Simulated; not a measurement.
# YO2+ (triplet): energies up the ladder

Aim: energies up the ladder, for YO2+ (triplet), with the cost of each level. Charge +1. Spin multiplicity 3.

Method: the levels named in each step.

**1. Starting point**

Bond lengths: O1–Y2 1.895 Å, Y2–O3 1.895 Å. Angles: O1–Y2–O3 100.0°.

Coordinates:

```xyz
3

O     1.2671    1.1426   -0.0125
Y     0.0580   -0.3171    0.0063
O    -1.5898    0.6192   -0.0228
```

**2. A rough first relaxation, PBE-D4/def2-SVP**

input.yaml reads:

```yaml
crystal:
  periodic: [false, false, false]
  atoms:
    - { symbol: O, position_ang: [1.26708, 1.14265, -0.01248] }
    - { symbol: "Y", position_ang: [0.05804, -0.31707, 0.00634] }
    - { symbol: O, position_ang: [-1.58976, 0.61921, -0.02276] }
magnetization:
  spin_polarized: true
  initial_magnetization: 2
total_charge: 1
basis:
  gaussian: { orbitals: def2-SVP }
hamiltonian:
  xc: pbe
  dispersion: d4
relax:
  f_tol: 0.03
  max_steps: 200
```

Launch:

```console
dft run input.yaml --threads 2 --pin off --max-ram 5120MiB --backend cpu --events-out ev --progress --plain --runs-dir out
```

The log of the run, cut to the lines that bear on the results:

```text
Warning: RAYON_NUM_THREADS=2 ignored (pool sized by the plan → 2); use --threads N
[...]
Functional definition: PBE
[...]
575 factors; their error is unknown
[...]
mean field -5120.16022091 eV, -188.1624175493 hartree, gradient 1.3e-5 eV, S^2 2.019891; 11 other end points of the search recorded, 0 dependent functions left out
[...]
reference -5120.16028994 eV, -188.1624200859 hartree; 14, 12 occupied and 45, 47 virtual orbitals, 575 factors
relax step   1: F+E_penalty+E_count = -5120.21174884 eV  Δ(F+E_penalty+E_count) = +0.000e0 eV  max|allowed force component| = 1.230e0 eV/Å  Δτ_max = 0.0000 Å  (502 SCF iters, accepted)
[...]
relax step   3: F+E_penalty+E_count = -5120.25417848 eV  Δ(F+E_penalty+E_count) = -5.718e-3 eV  max|allowed force component| = 9.023e-2 eV/Å  Δτ_max = 0.0196 Å  (48 SCF iters, accepted)
[...]
relax step   5: F+E_penalty+E_count = -5120.23494705 eV  Δ(F+E_penalty+E_count) = +3.485e-2 eV  max|allowed force component| = 1.003e0 eV/Å  Δτ_max = 0.1972 Å  (107 SCF iters, rejected (line search))
[...]
relax step   7: F+E_penalty+E_count = -5120.30399163 eV  Δ(F+E_penalty+E_count) = -7.615e-3 eV  max|allowed force component| = 7.459e-2 eV/Å  Δτ_max = 0.0514 Å  (56 SCF iters, accepted)
[...]
relax step   8: F+E_penalty+E_count = -5120.30570807 eV  Δ(F+E_penalty+E_count) = -1.716e-3 eV  max|allowed force component| = 3.380e-2 eV/Å  Δτ_max = 0.0357 Å  (52 SCF iters, accepted)
[...]
relax step   9: F+E_penalty+E_count = -5120.30578868 eV  Δ(F+E_penalty+E_count) = -8.061e-5 eV  max|allowed force component| = 8.785e-3 eV/Å  Δτ_max = 0.0039 Å  (94 SCF iters, accepted)
575 factors; their error is unknown
[...]
mean field -5120.25755613 eV, -188.1659945526 hartree, gradient 3.8e-8 eV, S^2 2.018368; 14 other end points of the search recorded, 0 dependent functions left out
[...]
reference -5120.25762162 eV, -188.1659969593 hartree; 14, 12 occupied and 45, 47 virtual orbitals, 575 factors
Total energy: -5120.30585417 eV, -188.1677694729 hartree
Atom 0 at     1.559764     1.100345    -0.009632 Å, force     0.007360     0.005371    -0.000049 eV/Å
Atom 1 at     0.024064    -0.131452     0.002628 Å, force     0.001425    -0.007783     0.000156 eV/Å
Atom 2 at    -1.848468     0.475897    -0.021896 Å, force    -0.008785     0.002412    -0.000107 eV/Å
Dipole moment:     0.181002    -0.988296     0.019766 e Å
```

Wall time 33 s (2 threads of AMD EPYC 7R13 (Zen 3), shared host); peak memory 0.17 GiB.

Step by step:

```
step  energy from step 1 (eV)  largest force component (eV/Å)
   1                   0.0000                          1.2301
   2                  -0.0367                          0.3085
   3                  -0.0424                          0.0902
   4                  -0.0580                          0.3552
   5                  -0.0232                          1.0033
   6                  -0.0846                          0.1579
   7                  -0.0922                          0.0746
   8                  -0.0940                          0.0338
   9                  -0.0940                          0.0088
```

Step 1 is the start. Step 5 was tried and not accepted.

Before: Bond lengths: O1–Y2 1.895 Å, Y2–O3 1.895 Å. Angles: O1–Y2–O3 100.0°.

After: Bond lengths: O1–Y2 1.969 Å, Y2–O3 1.969 Å. Angles: O1–Y2–O3 123.3°.

**3. Relaxation, PBE0-D4/def2-TZVPP**

input.yaml reads:

```yaml
crystal:
  periodic: [false, false, false]
  atoms:
    - { symbol: O, position_ang: [1.55976407, 1.10034457, -0.00963162] }
    - { symbol: "Y", position_ang: [0.02406371, -0.13145169, 0.00262774] }
    - { symbol: O, position_ang: [-1.84846778, 0.47589712, -0.02189612] }
magnetization:
  spin_polarized: true
  initial_magnetization: 2
total_charge: 1
basis:
  gaussian: { orbitals: def2-TZVPP }
hamiltonian:
  xc: pbe0
  dispersion: d4
relax:
  f_tol: 0.002
  max_steps: 150
```

Launch:

```console
dft run input.yaml --threads 2 --pin off --max-ram 5120MiB --backend cpu --events-out ev --progress --plain --runs-dir out
```

The log of the run, cut to the lines that bear on the results:

```text
Warning: RAYON_NUM_THREADS=2 ignored (pool sized by the plan → 2); use --threads N
[...]
Functional definition: PBE0
[...]
669 factors; their error is unknown
[...]
mean field -5124.75120280 eV, -188.3311330220 hartree, gradient 2.4e-7 eV, S^2 2.012748; 6 other end points of the search recorded, 0 dependent functions left out
[...]
reference -5124.75125110 eV, -188.3311347967 hartree; 14, 12 occupied and 104, 106 virtual orbitals, 669 factors
relax step   1: F+E_penalty+E_count = -5124.79187054 eV  Δ(F+E_penalty+E_count) = +0.000e0 eV  max|allowed force component| = 8.229e-1 eV/Å  Δτ_max = 0.0000 Å  (414 SCF iters, accepted)
[...]
relax step   4: F+E_penalty+E_count = -5124.83105956 eV  Δ(F+E_penalty+E_count) = -5.016e-4 eV  max|allowed force component| = 7.591e-3 eV/Å  Δτ_max = 0.0081 Å  (63 SCF iters, accepted)
[...]
relax step   5: F+E_penalty+E_count = -5124.83106308 eV  Δ(F+E_penalty+E_count) = -3.519e-6 eV  max|allowed force component| = 1.158e-4 eV/Å  Δτ_max = 0.0007 Å  (53 SCF iters, accepted)
669 factors; their error is unknown
[...]
mean field -5124.79012992 eV, -188.3325635669 hartree, gradient 7.6e-6 eV, S^2 2.012127; 7 other end points of the search recorded, 0 dependent functions left out
[...]
reference -5124.79017804 eV, -188.3325653356 hartree; 14, 12 occupied and 104, 106 virtual orbitals, 669 factors
Total energy: -5124.83111120 eV, -188.3340696014 hartree
Atom 0 at     1.494705     1.139055    -0.010813 Å, force    -0.000113    -0.000030    -0.000000 eV/Å
Atom 1 at     0.042007    -0.229424     0.004587 Å, force    -0.000003     0.000018    -0.000000 eV/Å
Atom 2 at    -1.801352     0.535160    -0.022674 Å, force     0.000116     0.000012     0.000001 eV/Å
Dipole moment:     0.231382    -1.263379     0.025268 e Å
```

Wall time 44 s (2 threads of AMD EPYC 7R13 (Zen 3), shared host); peak memory 0.3 GiB.

Relaxation path:

```
step  energy from step 1 (eV)  largest force component (eV/Å)
   1                   0.0000                          0.8229
   2                  -0.0336                          0.0965
   3                  -0.0387                          0.1160
   4                  -0.0392                          0.0076
   5                  -0.0392                          0.0001
```

Step 1 is the start.

Before: Bond lengths: O1–Y2 1.969 Å, Y2–O3 1.969 Å. Angles: O1–Y2–O3 123.3°.

After: Bond lengths: O1–Y2 1.996 Å, Y2–O3 1.996 Å. Angles: O1–Y2–O3 114.2°.

**4. Frequencies, PBE0-D4/def2-TZVPP**

input.yaml reads:

```yaml
crystal:
  periodic: [false, false, false]
  atoms:
    - { symbol: O, position_ang: [1.4947051, 1.13905461, -0.01081318] }
    - { symbol: "Y", position_ang: [0.04200692, -0.22942413, 0.00458721] }
    - { symbol: O, position_ang: [-1.80135202, 0.53515952, -0.02267402] }
magnetization:
  spin_polarized: true
  initial_magnetization: 2
total_charge: 1
basis:
  gaussian: { orbitals: def2-TZVPP }
hamiltonian:
  xc: pbe0
  dispersion: d4
phonons: {}
```

Launch:

```console
dft run input.yaml --threads 2 --pin off --max-ram 5120MiB --backend cpu --events-out ev --progress --plain --runs-dir out
```

The log of the run, cut to the lines that bear on the results:

```text
Warning: RAYON_NUM_THREADS=2 ignored (pool sized by the plan → 2); use --threads N
[...]
Functional definition: PBE0
[...]
669 factors; their error is unknown
[...]
mean field -5124.79012992 eV, -188.3325635669 hartree, gradient 7.8e-6 eV, S^2 2.012127; 6 other end points of the search recorded, 0 dependent functions left out
[...]
reference -5124.79017804 eV, -188.3325653356 hartree; 14, 12 occupied and 104, 106 virtual orbitals, 669 factors
[...]
669 factors; their error is unknown
mean field -5124.79010654 eV, -188.3325627079 hartree, gradient 1.7e-6 eV, S^2 2.012129; 0 other end points of the search recorded, 0 dependent functions left out
[...]
reference -5124.79015468 eV, -188.3325644770 hartree; 14, 12 occupied and 104, 106 virtual orbitals, 669 factors
[...]
669 factors; their error is unknown
[...]
669 factors; their error is unknown
[...]
mean field -5124.79009259 eV, -188.3325621950 hartree, gradient 1.2e-6 eV, S^2 2.012128; 0 other end points of the search recorded, 0 dependent functions left out
[...]
reference -5124.79014072 eV, -188.3325639640 hartree; 14, 12 occupied and 104, 106 virtual orbitals, 669 factors
[...]
669 factors; their error is unknown
mean field -5124.79008253 eV, -188.3325618255 hartree, gradient 1.3e-6 eV, S^2 2.012128; 0 other end points of the search recorded, 0 dependent functions left out
[...]
reference -5124.79013065 eV, -188.3325635938 hartree; 14, 12 occupied and 104, 106 virtual orbitals, 669 factors
Total energy: -5124.83111120 eV, -188.3340696014 hartree
Atom 0 at     1.494705     1.139055    -0.010813 Å, force    -0.000119    -0.000026    -0.000000 eV/Å
Atom 1 at     0.042007    -0.229424     0.004587 Å, force    -0.000002     0.000009    -0.000000 eV/Å
Atom 2 at    -1.801352     0.535160    -0.022674 Å, force     0.000120     0.000018     0.000001 eV/Å
Dipole moment:     0.231382    -1.263380     0.025268 e Å
Vibrations: 136.65 632.15 633.34 cm⁻¹, zero-point energy 0.086922 eV
```

Run time: 25 s. Hardware: 2 threads of AMD EPYC 7R13 (Zen 3), shared host; peak memory 0.3 GiB.

Harmonic frequencies (cm⁻¹; negative: imaginary): 137, 632, 633.

**5. Single point, PBE-D4/def2-TZVPP**

input.yaml, as its differences from that of step 4:

```diff
@@ -13,4 +13,3 @@
 hamiltonian:
-  xc: pbe0
+  xc: pbe
   dispersion: d4
-phonons: {}
```

Launch:

```console
dft run input.yaml --threads 2 --pin off --max-ram 5120MiB --backend cpu --events-out ev --progress --plain --runs-dir out
```

The log of the run, cut to the lines that bear on the results:

```text
Warning: RAYON_NUM_THREADS=2 ignored (pool sized by the plan → 2); use --threads N
[...]
Functional definition: PBE
[...]
651 factors; their error is unknown
[...]
mean field -5125.44952393 eV, -188.3567958499 hartree, gradient 1.4e-6 eV, S^2 2.016153; 18 other end points of the search recorded, 0 dependent functions left out
reference -5125.44958676 eV, -188.3567981590 hartree; 14, 12 occupied and 104, 106 virtual orbitals, 651 factors
Total energy: -5125.49817403 eV, -188.3585837083 hartree
```

It took 23 s on 2 threads of AMD EPYC 7R13 (Zen 3), shared host; peak memory 0.26 GiB.

**6. Single point, r2SCAN-D4/def2-TZVPP**

input.yaml, as its differences from that of step 5:

```diff
@@ -13,3 +13,3 @@
 hamiltonian:
-  xc: pbe
+  xc: r2scan
   dispersion: d4
```

Launch:

```console
dft run input.yaml --threads 2 --pin off --max-ram 5120MiB --backend cpu --events-out ev --progress --plain --runs-dir out
```

The log of the run, cut to the lines that bear on the results:

```text
Warning: RAYON_NUM_THREADS=2 ignored (pool sized by the plan → 2); use --threads N
[...]
Functional definition: r2SCAN
[...]
651 factors; their error is unknown
[...]
mean field -5128.09171272 eV, -188.4538944972 hartree, gradient 5.4e-6 eV, S^2 2.016444; 16 other end points of the search recorded, 0 dependent functions left out
reference -5128.09173830 eV, -188.4538954372 hartree; 14, 12 occupied and 104, 106 virtual orbitals, 651 factors
Total energy: -5128.10155874 eV, -188.4542563316 hartree
```

Wall time 35 s (2 threads of AMD EPYC 7R13 (Zen 3), shared host); peak memory 0.32 GiB.

**7. Single point, B3LYP-D4/def2-TZVPP**

input.yaml, as its differences from that of step 6:

```diff
@@ -13,3 +13,3 @@
 hamiltonian:
-  xc: r2scan
+  xc: { name: B3LYP }
   dispersion: d4
```

Launch:

```console
dft run input.yaml --threads 2 --pin off --max-ram 5120MiB --backend cpu --events-out ev --progress --plain --runs-dir out
```

The log of the run:

```text
Warning: RAYON_NUM_THREADS=2 ignored (pool sized by the plan → 2); use --threads N
Engine: dft, x86_64-unknown-linux-gnu
Functional definition: B3LYP
  parameter a0 = 0.2
  parameter ax = 0.72
  parameter ac = 0.81
  exchange = (1 - a0 - ax)*slater_x + ax*b88_x + a0*exact_x
  correlation = (1 - ac)*vwn_rpa_c + ac*lyp_c
669 factors; their error is unknown
mean field evaluation 1: about -5109.1664 eV, gradient 7.3e1 eV
mean field evaluation 2: about -4775.3357 eV, gradient 2.2e2 eV
mean field evaluation 4: about -5128.7173 eV, gradient 7.4e0 eV
mean field evaluation 8: about -5128.9956 eV, gradient 7.7e-1 eV
mean field evaluation 16: about -5129.0251 eV, gradient 6.0e-3 eV
mean field evaluation 32: about -5129.7243 eV, gradient 5.6e-5 eV
mean field evaluation 64: about -5129.7016 eV, gradient 4.3e-1 eV
mean field -5129.72429135 eV, -188.5138906551 hartree, gradient 7.1e-6 eV, S^2 2.012262; 6 other end points of the search recorded, 0 dependent functions left out
reference -5129.72455165 eV, -188.5139002211 hartree; 14, 12 occupied and 104, 106 virtual orbitals, 669 factors
Total energy: -5129.80521773 eV, -188.5168646448 hartree
```

It took 14 s on 2 threads of AMD EPYC 7R13 (Zen 3), shared host; peak memory 0.29 GiB.

**8. Single point, wB97M-V/def2-TZVPP**

input.yaml, as its differences from that of step 7:

```diff
@@ -13,3 +13,2 @@
 hamiltonian:
-  xc: { name: B3LYP }
-  dispersion: d4
+  xc: { name: wB97M-V }
```

Launch:

```console
dft run input.yaml --threads 2 --pin off --max-ram 5120MiB --backend cpu --events-out ev --progress --plain --runs-dir out
```

The log of the run, cut to the lines that bear on the results:

```text
Warning: RAYON_NUM_THREADS=2 ignored (pool sized by the plan → 2); use --threads N
[...]
Functional definition: wB97M-V
[...]
  gx(w, u) = 1 - cx + cx01*u + cx10*w
  gss(w, u) = css00 + css04*u^4 + css10*w + css20*w^2 + css43*w^4*u^3
  gos(w, u) = cos00 + cos10*w + (cos20 + cos21*u)*w^2 + (cos60 + cos61*u)*w^6
[...]
      + integral(e_c_pw_mod_opposite_spin*gos(b97_w_opposite, b97_u_opposite)) + vv10(b, c)
651 factors; their error is unknown
178 factors; integrals over basis functions are off by at most 7.9e-5 eV
[...]
mean field -5126.28488766 eV, -188.3874949007 hartree, gradient 2.6e-6 eV, S^2 2.011226; 5 other end points of the search recorded, 0 dependent functions left out
reference -5126.28496765 eV, -188.3874978403 hartree; 14, 12 occupied and 104, 106 virtual orbitals, 651 factors
Total energy: -5126.28496765 eV, -188.3874978403 hartree
```

Wall time 40 s (2 threads of AMD EPYC 7R13 (Zen 3), shared host); peak memory 0.47 GiB.

**9. Single point, B2PLYP/def2-TZVPP**

input.yaml, as its differences from that of step 8:

```diff
@@ -13,2 +13,2 @@
 hamiltonian:
-  xc: { name: wB97M-V }
+  xc: { name: B2PLYP }
```

Launch:

```console
dft run input.yaml --threads 2 --pin off --max-ram 5120MiB --backend cpu --events-out ev --progress --plain --runs-dir out
```

The log of the run, cut to the lines that bear on the results:

```text
Warning: RAYON_NUM_THREADS=2 ignored (pool sized by the plan → 2); use --threads N
[...]
Functional definition: B2PLYP
[...]
787 factors; integrals over basis functions are off by at most 8.8e-4 eV
[...]
mean field -5119.28447120 eV, -188.1302343409 hartree, gradient 1.6e-6 eV, S^2 2.013971; 8 other end points of the search recorded, 0 dependent functions left out
2 core orbitals not correlated: weight in the atoms' cores, before any rotation towards them, 1.000 or more for the frozen orbitals, at most 0.000 for the correlated occupied ones
reference -5119.28463188 eV, -188.1302402460 hartree; 12, 10 occupied and 104, 106 virtual orbitals, 787 factors
second order -19.85917849 eV of doubles, -0.00000000 eV of singles
Total energy: -5124.64661008 eV, -188.3272893101 hartree
```

Wall time 18 s (2 threads of AMD EPYC 7R13 (Zen 3), shared host); peak memory 0.34 GiB.

**10. Single point, LDA/def2-TZVPP**

input.yaml, as its differences from that of step 9:

```diff
@@ -13,2 +13,2 @@
 hamiltonian:
-  xc: { name: B2PLYP }
+  xc: lda
```

Launch:

```console
dft run input.yaml --threads 2 --pin off --max-ram 5120MiB --backend cpu --events-out ev --progress --plain --runs-dir out
```

The log of the run, cut to the lines that bear on the results:

```text
Warning: RAYON_NUM_THREADS=2 ignored (pool sized by the plan → 2); use --threads N
[...]
Functional definition: SPW92
[...]
651 factors; their error is unknown
[...]
mean field -5096.88204187 eV, -187.3069602479 hartree, gradient 3.7e-6 eV, S^2 2.020797; 15 other end points of the search recorded, 0 dependent functions left out
reference -5096.88209822 eV, -187.3069623190 hartree; 14, 12 occupied and 104, 106 virtual orbitals, 651 factors
Total energy: -5096.88209822 eV, -187.3069623190 hartree
```

It took 10 s on 2 threads of AMD EPYC 7R13 (Zen 3), shared host; peak memory 0.25 GiB.

**11. Single point, PBE0-D4/def2-SVP**

input.yaml, as its differences from that of step 10:

```diff
@@ -11,4 +11,5 @@
 basis:
-  gaussian: { orbitals: def2-TZVPP }
+  gaussian: { orbitals: def2-SVP }
 hamiltonian:
-  xc: lda
+  xc: pbe0
+  dispersion: d4
```

Launch:

```console
dft run input.yaml --threads 2 --pin off --max-ram 5120MiB --backend cpu --events-out ev --progress --plain --runs-dir out
```

The log of the run, cut to the lines that bear on the results:

```text
Warning: RAYON_NUM_THREADS=2 ignored (pool sized by the plan → 2); use --threads N
[...]
Functional definition: PBE0
[...]
567 factors; integrals over basis functions are off by at most 5.1e-4 eV
[...]
mean field -5119.51590992 eV, -188.1387395572 hartree, gradient 2.4e-6 eV, S^2 2.012081; 6 other end points of the search recorded, 0 dependent functions left out
reference -5119.51596141 eV, -188.1387414491 hartree; 14, 12 occupied and 45, 47 virtual orbitals, 567 factors
Total energy: -5119.55689457 eV, -188.1402457150 hartree
```

It took 6.5 s on 2 threads of AMD EPYC 7R13 (Zen 3), shared host; peak memory 0.16 GiB.

**12. Single point, PBE-D4/def2-SVP**

input.yaml, as its differences from that of step 11:

```diff
@@ -13,3 +13,3 @@
 hamiltonian:
-  xc: pbe0
+  xc: pbe
   dispersion: d4
```

Launch:

```console
dft run input.yaml --threads 2 --pin off --max-ram 5120MiB --backend cpu --events-out ev --progress --plain --runs-dir out
```

The log of the run, cut to the lines that bear on the results:

```text
Warning: RAYON_NUM_THREADS=2 ignored (pool sized by the plan → 2); use --threads N
[...]
Functional definition: PBE
[...]
575 factors; their error is unknown
[...]
mean field -5120.23769074 eV, -188.1652645130 hartree, gradient 2.8e-6 eV, S^2 2.017415; 16 other end points of the search recorded, 0 dependent functions left out
reference -5120.23775713 eV, -188.1652669529 hartree; 14, 12 occupied and 45, 47 virtual orbitals, 575 factors
Total energy: -5120.28634441 eV, -188.1670525022 hartree
```

Run time: 10 s. Hardware: 2 threads of AMD EPYC 7R13 (Zen 3), shared host; peak memory 0.16 GiB.

**13. Geometries side by side**

```
             level  O1–Y2 (Å)  Y2–O3 (Å)  rotational constants (MHz)  highest frequency (cm⁻¹)  CPU time
PBE0-D4/def2-TZVPP     1.9958     1.9958       18266, 5627.7, 4302.2                       633      85 s
```

Constants are for the commonest isotopes at the equilibrium geometry; times are CPU times of the relaxations.

**14. Total energies**

```
               level  energy (eV)  CPU time
   PBE-D4/def2-TZVPP   -5125.4982      43 s
r2SCAN-D4/def2-TZVPP   -5128.1016      68 s
 B3LYP-D4/def2-TZVPP   -5129.8052      26 s
  wB97M-V/def2-TZVPP   -5126.2850      78 s
   B2PLYP/def2-TZVPP   -5124.6466      35 s
      LDA/def2-TZVPP   -5096.8821      19 s
    PBE0-D4/def2-SVP   -5119.5569      12 s
     PBE-D4/def2-SVP   -5120.2863      19 s
```

**15. Summary of results**

| quantity | value |
| --- | --- |
| O1–Y2 at PBE0-D4/def2-TZVPP | 1.996 Å |
| Y2–O3 at PBE0-D4/def2-TZVPP | 1.996 Å |
| frequencies at PBE0-D4/def2-TZVPP | 137 to 633 cm⁻¹ |
| energy at PBE-D4/def2-SVP | -5120.286 eV |

In words: No mode is imaginary, so the geometry is a minimum. These totals serve in differences with atoms or fragments at the same level; alone they don't rank the methods. Heavy atoms carry effective core potentials in def2 sets, and spin-orbit coupling is left out.
